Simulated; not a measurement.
# CsB5: from a guess to a relaxed structure, part 2 of 3

Where does this trial cell of CsB5 go when cell and atoms are let free?

DFT PBE, scalar-relativistic, plane waves, PAW.

**3. A loose first relaxation**

File input.yaml:

```yaml
crystal:
  lattice:
    - [4.15346377, 0.0, 0.0]
    - [-2.07673188, 3.59700514, 0.0]
    - [0.0, 0.0, 6.53568464]
  atoms:
    - { symbol: Cs, position: [0.0, 0.0, 0.0] }
    - { symbol: B, position: [0.33333333, 0.66666667, 0.15652799] }
    - { symbol: B, position: [0.66666667, 0.33333333, 0.15652799] }
    - { symbol: B, position: [0.66666667, 0.33333333, 0.84347201] }
    - { symbol: B, position: [0.33333333, 0.66666667, 0.84347201] }
    - { symbol: B, position: [0.0, 0.0, 0.5] }
basis:
  ecutwfc: 420
kpoints:
  mp_grid: { grid: [6, 6, 4] }
hamiltonian:
  xc: pbe
scf:
  occupations: { method: gaussian, width: 0.1 }
  lower_state_search: "off"
output:
  forces: true
  stress: true
  eigenvalues: true
relax:
  adjacent_minimum: "off"
  f_tol: 0.04
  max_steps: 70
  cell: { stress_tol: 0.4 }
```

The run is started by

```console
> dft run input.yaml --threads 1 --pin off --max-ram 2048MiB --backend cpu --events-out ev --progress --plain --runs-dir out
```

Log:

```text
Warning: RAYON_NUM_THREADS=1 ignored (pool sized by the plan → 1); use --threads N
Engine: dft, x86_64-unknown-linux-gnu
Pseudopotentials: kind: paw
Pseudopotential: Cs, paw, valence charge 9, recommended cutoff 420 eV (normal), Cs.paw
Pseudopotential: B, paw, valence charge 3, recommended cutoff 420 eV (normal), B.paw
Functional definition: PBE
  parameter kappa = 0.804
  parameter beta = 0.06672455060314922
  exchange = pbe_x(kappa = kappa, mu = beta*pi^2/3)
  correlation = pbe_c(beta = beta)
Crystal: 6 atoms, lattice volume = 97.643 Å³
Basis set: ecut = 420 eV, 1899 PW (Γ), exchange–correlation on 60×60×90 points (8 copies of the dense FFT grid, shifted against one another)
Bands: 18, of which v1, the nominal top of the filled ones, is band 12 counted from 1 (11 counted from 0)
Symmetry: 24 space group operations
Space group: P6/mmm (ITA 191), of the structure as read, at distance tolerance 4.6e-5 Å
k-points: 21 of 144
Non-local potential: Cs, projectors of the file, l = 0: 3, l = 1: 2, l = 2: 2, l = 3: 2
Non-local potential: B, projectors of the file, l = 0: 2, l = 1: 2, l = 2: 1
PAW form: soft (Blöchl's): semilocal exchange-correlation on the pseudo side does not see the compensation charge
PAW one-centre angular grid: Cs, 194 points (default); XC on 64 Gauss nodes
PAW one-centre angular grid: B, 110 points (default); XC on 64 Gauss nodes
Initial density: superposition of atomic densities (neutral atoms: chi_scale 0, normalization atom), corrected by the library's trained network
Initial wavefunctions: pseudopotential atomic-orbital guess
Functional: x = pbe(κ = 0.804, μ = 0.2195149727645171), c = pbe(β = 0.06672455060314922)
SCF iter   1: F=—  HF=-6431.541963 eV  |F-HF|=—  |Δ(HF+E_count)|=         —  Δρ=6.31e-3  dr2=3.65e-2  ethr=1.77e-3  ⟨swp⟩=5.1  Hψ=2001  notcnv=0
preconditioner: auto → Kerker (q_TF=auto, 2.159 Å⁻¹)  [metal: Δε(μ)=0.073 eV  Ē_g=6.874 eV  σ=0.100 eV  W_gap=0.39  n_scr=22 (ndim 8)  ℏωp=17.6 eV  f_vac=0.000  D(μ)=3.16/eV (n_scr^D=22)]
SCF iter   2: F=—  HF=-6431.546489 eV  |F-HF|=—  |Δ(HF+E_count)|=   4.53e-3  Δρ=3.66e-3  dr2=1.38e-2  ethr=1.52e-4  ⟨swp⟩=1.0  Hψ=546  notcnv=0
SCF iter   3: F=—  HF=-6431.548017 eV  |F-HF|=—  |Δ(HF+E_count)|=   1.53e-3  Δρ=5.19e-4  dr2=4.85e-4  ethr=5.75e-5  ⟨swp⟩=2.7  Hψ=608  notcnv=0
SCF iter   4: F=—  HF=-6431.548026 eV  |F-HF|=—  |Δ(HF+E_count)|=   8.57e-6  Δρ=2.11e-4  dr2=1.26e-4  ethr=2.02e-6  ⟨swp⟩=2.4  Hψ=536  notcnv=0
SCF iter   5: F=—  HF=-6431.548046 eV  |F-HF|=—  |Δ(HF+E_count)|=   2.04e-5  Δρ=7.38e-5  dr2=9.87e-6  ethr=5.25e-7  ⟨swp⟩=2.6  Hψ=564  notcnv=0
SCF iter   6: F=—  HF=-6431.548065 eV  |F-HF|=—  |Δ(HF+E_count)|=   1.91e-5  Δρ=2.61e-5  dr2=2.75e-6  ethr=4.11e-8  ⟨swp⟩=2.3  Hψ=548  notcnv=0
SCF iter   7: F=-6431.548066 eV  HF=-6431.548066 eV  |F-HF|=1.17e-7  |Δ(HF+E_count)|=   4.99e-7  Δρ=8.21e-6  dr2=8.71e-8  ethr=4.17e-10  ⟨swp⟩=7.4  Hψ=1996  notcnv=0
SCF 1 converged in 7 iterations: F = -6431.548066 eV  dr2 = 8.71e-8
relax step   1: F+E_penalty+E_count = -6431.54806610 eV  Δ(F+E_penalty+E_count) = +0.000e0 eV  max|allowed force component| = 4.035e-1 eV/Å  Δτ_max = 0.0000 Å  P = +0.603 GPa  Ω = 97.643 Å³  (7 SCF iters, dr2 threshold 1.00e-7 eV, accepted)
Crystal: 6 atoms, lattice volume = 98.025 Å³
Initial density: handed on by an earlier stage of this run
Initial wavefunctions: those handed on with the density
iter 1 solved again at ethr=5.48e-4 eV; its pass at ethr=3.10e-3 eV (dr2=1.31e-1 eV) is discarded
SCF iter   1: F=—  HF=-6432.050322 eV  |F-HF|=—  |Δ(HF+E_count)|=         —  Δρ=7.11e-3  dr2=1.31e-1  ethr=5.48e-4  ⟨swp⟩=1.0  Hψ=2438  notcnv=0
preconditioner: auto → Resta (q_TF=auto, 2.158 Å⁻¹)  ε∞=7.7  [insulator: Δε(μ)=0.125 eV  Ē_g=6.794 eV  σ=0.100 eV  W_gap=0.53  n_scr=22 (ndim 8)  ℏωp=17.6 eV  f_vac=0.000  D(μ)=2.13/eV (n_scr^D=20)  ε∞_Penn≈7.7]
SCF iter   2: F=—  HF=-6432.032815 eV  |F-HF|=—  |Δ(HF+E_count)|=   1.75e-2  Δρ=3.96e-3  dr2=3.83e-2  ethr=5.47e-4  ⟨swp⟩=1.0  Hψ=378  notcnv=0
preconditioner: auto → Kerker (q_TF=auto, 2.158 Å⁻¹)  [metal: Δε(μ)=0.100 eV  Ē_g=6.812 eV  σ=0.100 eV  W_gap=0.47  n_scr=22 (ndim 8)  ℏωp=17.6 eV  f_vac=0.000  D(μ)=2.39/eV (n_scr^D=22)]
SCF iter   3: F=—  HF=-6432.025173 eV  |F-HF|=—  |Δ(HF+E_count)|=   7.64e-3  Δρ=3.27e-4  dr2=2.35e-4  ethr=1.60e-4  ⟨swp⟩=1.0  Hψ=383  notcnv=0
SCF iter   4: F=—  HF=-6432.025231 eV  |F-HF|=—  |Δ(HF+E_count)|=   5.83e-5  Δρ=1.45e-4  dr2=5.62e-5  ethr=9.77e-7  ⟨swp⟩=2.2  Hψ=701  notcnv=0
SCF iter   5: F=—  HF=-6432.025247 eV  |F-HF|=—  |Δ(HF+E_count)|=   1.60e-5  Δρ=4.56e-5  dr2=2.59e-6  ethr=2.34e-7  ⟨swp⟩=2.0  Hψ=503  notcnv=0
SCF iter   6: F=-6432.025250 eV  HF=-6432.025250 eV  |F-HF|=1.03e-7  |Δ(HF+E_count)|=   2.40e-6  Δρ=9.79e-6  dr2=2.41e-7  ethr=2.50e-9  ⟨swp⟩=6.3  Hψ=1769  notcnv=0
SCF 2 converged in 6 iterations: F = -6432.025250 eV  dr2 = 2.41e-7
relax step   2: F+E_penalty+E_count = -6432.02524992 eV  Δ(F+E_penalty+E_count) = -4.772e-1 eV  max|allowed force component| = 6.616e-1 eV/Å  Δτ_max = 0.0120 Å  P = -0.415 GPa  Ω = 98.025 Å³  energy of the carried Pulay correction = -1.716e-4 eV  (6 SCF iters, dr2 threshold 6.00e-7 eV, accepted)
Crystal: 6 atoms, lattice volume = 97.028 Å³
Basis set: ecut = 420 eV, 1921 PW (Γ), exchange–correlation on 60×60×90 points (8 copies of the dense FFT grid, shifted against one another)
iter 1 solved again at ethr=1.17e-3 eV; its pass at ethr=3.10e-3 eV (dr2=2.82e-1 eV) is discarded
SCF iter   1: F=—  HF=-6432.557041 eV  |F-HF|=—  |Δ(HF+E_count)|=         —  Δρ=1.76e-2  dr2=2.85e-1  ethr=1.17e-3  ⟨swp⟩=1.0  Hψ=2650  notcnv=0
preconditioner: auto → Resta (q_TF=auto, 2.162 Å⁻¹)  ε∞=7.6  [insulator: Δε(μ)=0.152 eV  Ē_g=6.900 eV  σ=0.100 eV  W_gap=0.66  n_scr=22 (ndim 8)  ℏωp=17.7 eV  f_vac=0.000  D(μ)=1.15/eV (n_scr^D=2)  ε∞_Penn≈7.6]
SCF iter   2: F=—  HF=-6432.490525 eV  |F-HF|=—  |Δ(HF+E_count)|=   6.65e-2  Δρ=9.13e-3  dr2=7.86e-2  ethr=1.17e-3  ⟨swp⟩=1.2  Hψ=383  notcnv=0
SCF iter   3: F=—  HF=-6432.465970 eV  |F-HF|=—  |Δ(HF+E_count)|=   2.46e-2  Δρ=7.74e-4  dr2=1.38e-3  ethr=3.28e-4  ⟨swp⟩=2.1  Hψ=654  notcnv=0
SCF iter   4: F=—  HF=-6432.465899 eV  |F-HF|=—  |Δ(HF+E_count)|=   7.06e-5  Δρ=3.91e-4  dr2=2.37e-4  ethr=5.75e-6  ⟨swp⟩=2.3  Hψ=652  notcnv=0
SCF iter   5: F=—  HF=-6432.465880 eV  |F-HF|=—  |Δ(HF+E_count)|=   1.97e-5  Δρ=1.10e-4  dr2=2.03e-5  ethr=9.87e-7  ⟨swp⟩=2.0  Hψ=510  notcnv=0
SCF iter   6: F=-6432.465881 eV  HF=-6432.465880 eV  |F-HF|=2.45e-7  |Δ(HF+E_count)|=   5.60e-7  Δρ=1.11e-5  dr2=2.17e-7  ethr=2.50e-9  ⟨swp⟩=6.2  Hψ=2051  notcnv=0
SCF 3 converged in 6 iterations: F = -6432.465881 eV  dr2 = 2.17e-7
relax step   3: F+E_penalty+E_count = -6432.46588061 eV  Δ(F+E_penalty+E_count) = -4.406e-1 eV  max|allowed force component| = 2.894e-1 eV/Å  Δτ_max = 0.0841 Å  P = +4.222 GPa  Ω = 97.028 Å³  energy of the carried Pulay correction = +2.781e-4 eV  (6 SCF iters, dr2 threshold 6.00e-7 eV, accepted)
Crystal: 6 atoms, lattice volume = 102.071 Å³
Basis set: ecut = 420 eV, 2029 PW (Γ), exchange–correlation on 60×60×90 points (8 copies of the dense FFT grid, shifted against one another)
iter 1 solved again at ethr=2.55e-3 eV; its pass at ethr=3.10e-3 eV (dr2=6.12e-1 eV) is discarded
SCF iter   1: F=—  HF=-6432.803993 eV  |F-HF|=—  |Δ(HF+E_count)|=         —  Δρ=1.25e-2  dr2=6.13e-1  ethr=2.55e-3  ⟨swp⟩=1.0  Hψ=2788  notcnv=0
preconditioner: auto → Kerker (q_TF=auto, 2.143 Å⁻¹)  [metal: Δε(μ)=0.086 eV  Ē_g=6.656 eV  σ=0.100 eV  W_gap=0.44  n_scr=20 (ndim 8)  ℏωp=17.2 eV  f_vac=0.000  D(μ)=2.24/eV (n_scr^D=20)]
SCF iter   2: F=—  HF=-6432.740544 eV  |F-HF|=—  |Δ(HF+E_count)|=   6.34e-2  Δρ=7.17e-3  dr2=2.12e-1  ethr=2.55e-3  ⟨swp⟩=1.0  Hψ=378  notcnv=0
preconditioner: auto → Resta (q_TF=auto, 2.143 Å⁻¹)  ε∞=7.7  [insulator: Δε(μ)=0.115 eV  Ē_g=6.685 eV  σ=0.100 eV  W_gap=0.52  n_scr=20 (ndim 8)  ℏωp=17.2 eV  f_vac=0.000  D(μ)=2.13/eV (n_scr^D=20)  ε∞_Penn≈7.7]
SCF iter   3: F=—  HF=-6432.705347 eV  |F-HF|=—  |Δ(HF+E_count)|=   3.52e-2  Δρ=8.28e-4  dr2=1.89e-3  ethr=8.84e-4  ⟨swp⟩=1.6  Hψ=504  notcnv=0  defer=4
SCF iter   4: F=—  HF=-6432.705745 eV  |F-HF|=—  |Δ(HF+E_count)|=   3.98e-4  Δρ=2.47e-4  dr2=1.51e-4  ethr=7.86e-6  ⟨swp⟩=2.4  Hψ=676  notcnv=0  defer=4
SCF iter   5: F=—  HF=-6432.705825 eV  |F-HF|=—  |Δ(HF+E_count)|=   8.06e-5  Δρ=8.34e-5  dr2=1.02e-5  ethr=6.31e-7  ⟨swp⟩=2.0  Hψ=552  notcnv=0  defer=4
SCF iter   6: F=-6432.705832 eV  HF=-6432.705832 eV  |F-HF|=4.63e-7  |Δ(HF+E_count)|=   6.50e-6  Δρ=1.74e-5  dr2=4.95e-7  ethr=2.50e-9  ⟨swp⟩=7.6  Hψ=2060  notcnv=0
SCF 4 converged in 6 iterations: F = -6432.705832 eV  dr2 = 4.95e-7
relax step   4: F+E_penalty+E_count = -6432.70583209 eV  Δ(F+E_penalty+E_count) = -2.400e-1 eV  max|allowed force component| = 4.125e-1 eV/Å  Δτ_max = 0.0144 Å  P = +2.327 GPa  Ω = 102.071 Å³  energy of the carried Pulay correction = -1.950e-3 eV  (6 SCF iters, dr2 threshold 6.00e-7 eV, accepted)
Crystal: 6 atoms, lattice volume = 107.526 Å³
Basis set: ecut = 420 eV, 2149 PW (Γ), exchange–correlation on 60×60×90 points (8 copies of the dense FFT grid, shifted against one another)
iter 1 solved again at ethr=6.63e-4 eV; its pass at ethr=3.10e-3 eV (dr2=1.59e-1 eV) is discarded
SCF iter   1: F=—  HF=-6432.773389 eV  |F-HF|=—  |Δ(HF+E_count)|=         —  Δρ=6.93e-3  dr2=1.58e-1  ethr=6.63e-4  ⟨swp⟩=1.9  Hψ=2426  notcnv=0
preconditioner: auto → Kerker (q_TF=auto, 2.125 Å⁻¹)  [metal: Δε(μ)=0.077 eV  Ē_g=6.536 eV  σ=0.100 eV  W_gap=0.41  n_scr=20 (ndim 8)  ℏωp=16.8 eV  f_vac=0.000  D(μ)=2.27/eV (n_scr^D=20)]
SCF iter   2: F=—  HF=-6432.751748 eV  |F-HF|=—  |Δ(HF+E_count)|=   2.16e-2  Δρ=3.75e-3  dr2=5.14e-2  ethr=6.57e-4  ⟨swp⟩=1.0  Hψ=378  notcnv=0
SCF iter   3: F=—  HF=-6432.740979 eV  |F-HF|=—  |Δ(HF+E_count)|=   1.08e-2  Δρ=5.25e-4  dr2=6.78e-4  ethr=2.14e-4  ⟨swp⟩=2.1  Hψ=566  notcnv=0
SCF iter   4: F=—  HF=-6432.740973 eV  |F-HF|=—  |Δ(HF+E_count)|=   6.18e-6  Δρ=1.27e-4  dr2=5.17e-5  ethr=2.83e-6  ⟨swp⟩=2.6  Hψ=701  notcnv=0  defer=1
SCF iter   5: F=—  HF=-6432.741017 eV  |F-HF|=—  |Δ(HF+E_count)|=   4.44e-5  Δρ=5.79e-5  dr2=1.11e-5  ethr=2.16e-7  ⟨swp⟩=2.2  Hψ=496  notcnv=0  defer=1
SCF iter   6: F=-6432.741021 eV  HF=-6432.741021 eV  |F-HF|=1.00e-7  |Δ(HF+E_count)|=   3.52e-6  Δρ=1.27e-5  dr2=3.56e-7  ethr=2.50e-9  ⟨swp⟩=5.7  Hψ=1900  notcnv=0
SCF 5 converged in 6 iterations: F = -6432.741021 eV  dr2 = 3.56e-7
relax step   5: F+E_penalty+E_count = -6432.74102064 eV  Δ(F+E_penalty+E_count) = -3.519e-2 eV  max|allowed force component| = 1.566e-1 eV/Å  Δτ_max = 0.0090 Å  P = -0.063 GPa  Ω = 107.526 Å³  energy of the carried Pulay correction = -4.238e-3 eV  (6 SCF iters, dr2 threshold 6.00e-7 eV, accepted)
Crystal: 6 atoms, lattice volume = 110.449 Å³
Basis set: ecut = 420 eV, 2173 PW (Γ), exchange–correlation on 60×60×90 points (8 copies of the dense FFT grid, shifted against one another)
iter 1 solved again at ethr=6.23e-5 eV; its pass at ethr=3.10e-3 eV (dr2=1.50e-2 eV) is discarded
SCF iter   1: F=—  HF=-6432.749733 eV  |F-HF|=—  |Δ(HF+E_count)|=         —  Δρ=2.88e-3  dr2=1.50e-2  ethr=6.23e-5  ⟨swp⟩=2.0  Hψ=2434  notcnv=0
preconditioner: auto → Kerker (q_TF=auto, 2.115 Å⁻¹)  [metal: Δε(μ)=0.044 eV  Ē_g=6.528 eV  σ=0.100 eV  W_gap=0.24  n_scr=20 (ndim 8)  ℏωp=16.6 eV  f_vac=0.000  D(μ)=2.16/eV (n_scr^D=8)]
SCF iter   2: F=—  HF=-6432.748078 eV  |F-HF|=—  |Δ(HF+E_count)|=   1.66e-3  Δρ=1.49e-3  dr2=4.36e-3  ethr=6.23e-5  ⟨swp⟩=1.1  Hψ=380  notcnv=0
SCF iter   3: F=—  HF=-6432.747454 eV  |F-HF|=—  |Δ(HF+E_count)|=   6.24e-4  Δρ=1.43e-4  dr2=3.03e-5  ethr=1.82e-5  ⟨swp⟩=1.4  Hψ=386  notcnv=0
SCF iter   4: F=—  HF=-6432.747489 eV  |F-HF|=—  |Δ(HF+E_count)|=   3.50e-5  Δρ=2.07e-5  dr2=5.58e-7  ethr=1.26e-7  ⟨swp⟩=2.1  Hψ=561  notcnv=0
iter 5 did not close the SCF: its close was put off for the readings that it lacked (scf_convergence_deferred on its scf_iter line)
SCF iter   5: F=-6432.747489 eV  HF=-6432.747489 eV  |F-HF|=1.21e-8  |Δ(HF+E_count)|=   1.54e-7  Δρ=5.44e-6  dr2=4.71e-8  ethr=2.32e-9  ⟨swp⟩=2.0  Hψ=593  notcnv=0
SCF iter   6: F=-6432.747489 eV  HF=-6432.747489 eV  |F-HF|=4.73e-10  |Δ(HF+E_count)|=   2.55e-8  Δρ=1.36e-6  dr2=3.82e-9  ethr=1.96e-10  ⟨swp⟩=2.3  Hψ=1196  notcnv=0
SCF 6 converged in 6 iterations: F = -6432.747489 eV  dr2 = 3.82e-9
relax step   6: F+E_penalty+E_count = -6432.74748887 eV  Δ(F+E_penalty+E_count) = -6.468e-3 eV  max|allowed force component| = 3.696e-2 eV/Å  Δτ_max = 0.0294 Å  P = +0.062 GPa  Ω = 110.449 Å³  energy of the carried Pulay correction = -5.415e-3 eV  (6 SCF iters, dr2 threshold 6.00e-7 eV, accepted)
Basis set: ecut = 420 eV, 2173 PW (Γ), exchange–correlation on 64×64×80 points (8 copies of the dense FFT grid, shifted against one another)
Initial wavefunctions: pseudopotential atomic-orbital guess (no wavefunctions were taken with the density)
iter 1 solved again at ethr=1.79e-7 eV; its pass at ethr=3.10e-3 eV (dr2=4.30e-5 eV) is discarded
SCF iter   1: F=—  HF=-6432.768569 eV  |F-HF|=—  |Δ(HF+E_count)|=         —  Δρ=3.12e-4  dr2=1.33e-5  ethr=1.79e-7  ⟨swp⟩=3.1  Hψ=3167  notcnv=0
preconditioner: auto → Kerker (q_TF=auto, 2.115 Å⁻¹)  [metal: Δε(μ)=0.040 eV  Ē_g=6.513 eV  σ=0.100 eV  W_gap=0.22  n_scr=20 (ndim 8)  ℏωp=16.6 eV  f_vac=0.000  D(μ)=1.97/eV (n_scr^D=8)]
SCF iter   2: F=—  HF=-6432.768677 eV  |F-HF|=—  |Δ(HF+E_count)|=   1.08e-4  Δρ=1.68e-4  dr2=4.04e-6  ethr=5.54e-8  ⟨swp⟩=2.5  Hψ=591  notcnv=0
SCF iter   3: F=—  HF=-6432.768723 eV  |F-HF|=—  |Δ(HF+E_count)|=   4.54e-5  Δρ=7.10e-6  dr2=4.25e-8  ethr=1.68e-8  ⟨swp⟩=2.0  Hψ=608  notcnv=0
SCF iter   4: F=—  HF=-6432.768723 eV  |F-HF|=—  |Δ(HF+E_count)|=   2.95e-7  Δρ=9.67e-7  dr2=8.73e-10  ethr=1.77e-10  ⟨swp⟩=2.0  Hψ=602  notcnv=0
iter 5 did not close the SCF: its close was put off for the readings that it lacked (scf_convergence_deferred on its scf_iter line)
SCF iter   5: F=-6432.768723 eV  HF=-6432.768723 eV  |F-HF|=1.31e-10  |Δ(HF+E_count)|=   1.11e-9  Δρ=2.29e-7  dr2=6.76e-11  ethr=3.64e-12  ⟨swp⟩=2.0  Hψ=523  notcnv=0
SCF iter   6: F=-6432.768723 eV  HF=-6432.768723 eV  |F-HF|=5.46e-12  |Δ(HF+E_count)|=  1.46e-10  Δρ=5.80e-8  dr2=7.71e-12  ethr=1.00e-12  ⟨swp⟩=2.0  Hψ=1115  notcnv=0
SCF 7 converged in 6 iterations: F = -6432.768723 eV  dr2 = 7.71e-12
relax step   7: F+E_penalty+E_count = -6432.76872311 eV  Δ(F+E_penalty+E_count) = -2.123e-2 eV  max|allowed force component| = 3.364e-2 eV/Å  Δτ_max = 0.0000 Å  P = +0.240 GPa  Ω = 110.449 Å³  stress off target by 2.70e-1 GPa  SCF on the basis re-selected at this cell (its energy is not comparable with the rows above)  (6 SCF iters)
basis re-selected at this cell: Δ(F+E_penalty+E_count) = -2.123e-2 eV, ΔP = +0.177 GPa vs the last step (what re-selecting the basis moved, of the pressure what is left beyond the Pulay correction that the steps carried, after the strain that the cell walked since its last selection, with what the two solves' SCF thresholds leave and, on support functions, any second-order correction that the steps lacked; it is no measure of the basis error at this ecutwfc). The dense FFT grid was sized anew with the basis: this SCF ran on 32×32×40 points, the steps before it on 30×30×45, so part of this shift can come from that change (see relax.cell in the input reference). This SCF's stress stands 2.70e-1 GPa from its target on what of the cell is left free (relax.cell.stress_tol is 4.00e-1 GPa) and its largest allowed force component is 3.36e-2 eV/Å (relax.f_tol is 4.00e-2 eV/Å): within both
SCF converged after 6 iterations
Free energy (F): -6432.768723 eV
Harris-Foulkes:  -6432.768723 eV  (|F-HF|=5.46e-12)
Internal energy: -6432.758861 eV  (E = F + TS)
E sigma→0 (E₀):  -6432.763792 eV
Entropy (-TS):   -0.009862 eV (-1.644 meV/atom)
Fermi energy:    4.305369 eV
--- Per-component energies (eV) ---
  E_band       = -48.882035
  E_kinetic    = 333.200073
  E_local      = -541.673109  (includes V_loc(G=0)·N_el)
  E_nonlocal   = 105.414849
  E_hartree    = 191.508907
  E_xc         = -318.449833
  E_vxc        = -295.565675  (∫ρ·V_xc dr)
  E_paw        = -5458.827164  (= ΣΔE_a)
  E_vpaw       = -33.275941  (= ΣTr[D̂ρ^β])
  E_aug_tail   = -0.000007  (compensation charges beyond the density's cutoff)
  E_ewald      = -743.932578
  E_smearing   = -0.009862  (= −TS)
  E_closure    = -0.000000  (closes the sum)
  Σ components = -6432.768723   (vs F -6432.768723, Δ=0.00e0)
--- Forces (eV/Å), atoms counted from 1 ---
  atom   1  Cs     0.00000000     0.00000000     0.00000000
  atom   2  B     -0.00000000     0.00000000     0.03364333
  atom   3  B      0.00000000     0.00000000     0.03364333
  atom   4  B      0.00000000    -0.00000000    -0.03364333
  atom   5  B     -0.00000000    -0.00000000    -0.03364333
  atom   6  B     -0.00000000    -0.00000000     0.00000000
  max |Σ_I F_I| component: 8.10e-18 eV/Å
--- Stress (GPa, compression-positive) ---
        0.270434      -0.000000       0.000000
       -0.000000       0.270434      -0.000000
        0.000000      -0.000000       0.177944
  P = ⅓ Tr σ = 0.2396 GPa (2.396 kbar)
--- Band table (eV; the first three rows and the last of 21) ---
  k-point 0: bands = ["-16.8305", "-4.8484", "-4.5988", "-4.1194", "-4.1194", "-1.7092", "-1.4528", "1.2542", "1.2542", "1.3974", "3.8473", "4.7719", "5.5011", "5.5011", "6.0393", "6.2369", "6.2870", "6.2870"]
  k-point 1: bands = ["-16.8291", "-4.8885", "-4.7634", "-4.1135", "-4.1135", "-1.7049", "-0.7984", "1.2722", "1.2722", "1.3063", "3.4630", "4.5840", "5.1630", "5.1630", "5.8467", "6.1681", "6.1681", "6.3079"]
  k-point 2: bands = ["-16.8277", "-5.0194", "-4.7989", "-4.1075", "-4.1075", "-1.7007", "0.0044", "1.2907", "1.2907", "1.3771", "2.5018", "4.4399", "4.9164", "4.9164", "5.8428", "6.0553", "6.0553", "6.5369"]
  k-point 20: bands = ["-16.7006", "-6.2729", "-6.2729", "-4.5397", "-1.0306", "-1.0306", "0.3790", "0.6231", "0.6231", "1.7135", "4.2503", "4.4067", "4.4067", "5.8187", "5.8187", "6.2383", "6.2383", "6.4176"]
--- Relaxed structure (6 steps of the walk, 6 accepted, 1 SCFs on fresh bases) ---
  F+E_penalty+E_count = -6432.76872311 eV   max|allowed force component| = 3.364e-2 eV/Å   (the final SCF, on the basis selected at the relaxed cell)
  cell:  # Å, volume = 110.4492 Å³
    - [4.678321093927893, -3.251539051385169e-9, -9.586518598601383e-28]
    - [-2.339160544148031, 4.05154491602793, 1.1945154405786693e-18]
    - [-2.551256707744821e-33, 2.1704100805672145e-18, 5.82709107786467]
  atoms:
    - { symbol: Cs, position: [4.308051801160998e-34, 4.648956777137466e-34, 1.769489167576897e-19] }
    - { symbol: B, position: [0.33333333333333337, 0.6666666666666666, 0.14458119348152906] }
    - { symbol: B, position: [0.6666666666666666, 0.3333333333333333, 0.14458119348152906] }
    - { symbol: B, position: [0.6666666666666666, 0.3333333333333333, 0.8554188065184707] }
    - { symbol: B, position: [0.33333333333333337, 0.6666666666666666, 0.8554188065184707] }
    - { symbol: B, position: [1.925929944387236e-34, 4.81482486096809e-35, 0.49999999999999994] }
```

Run time: 29 s. Hardware: 1 thread of Intel Xeon Platinum 8375C at 2.90GHz (Ice Lake), shared host; peak memory 0.41 GiB.

Relaxation path:

```csv
step,E - E(step 1) (eV/cell),largest force component (eV/Å),pressure (GPa),volume (Å³)
1,0.0000,0.4035,0.60,97.64
2,-0.4772,0.6616,-0.42,98.02
3,-0.9178,0.2894,4.22,97.03
4,-1.1578,0.4125,2.33,102.07
5,-1.1930,0.1566,-0.06,107.53
6,-1.1994,0.0370,0.06,110.45
7,-1.2207,0.0336,0.24,110.45
```

Step 1 is the start. Step 7 repeats the geometry before it on a plane-wave basis chosen anew for that cell, so its energy need not be comparable with the rows above.

|  | before | after | change |
| --- | --- | --- | --- |
| a (Å) | 4.153 | 4.678 | +12.6 % |
| b (Å) | 4.153 | 4.678 | +12.6 % |
| c (Å) | 6.536 | 5.827 | -10.8 % |
| volume (Å³/atom) | 16.27 | 18.41 | +13.1 % |
| shortest distance (Å) | 2.046 | 1.685 | -17.6 % |
| space group (0.01 Å) | P6/mmm | P6/mmm | same |

Forces and stress were held to the start's 24 operations: a distortion of lower symmetry was not tested.

(Part 2 of 3 ends here.)
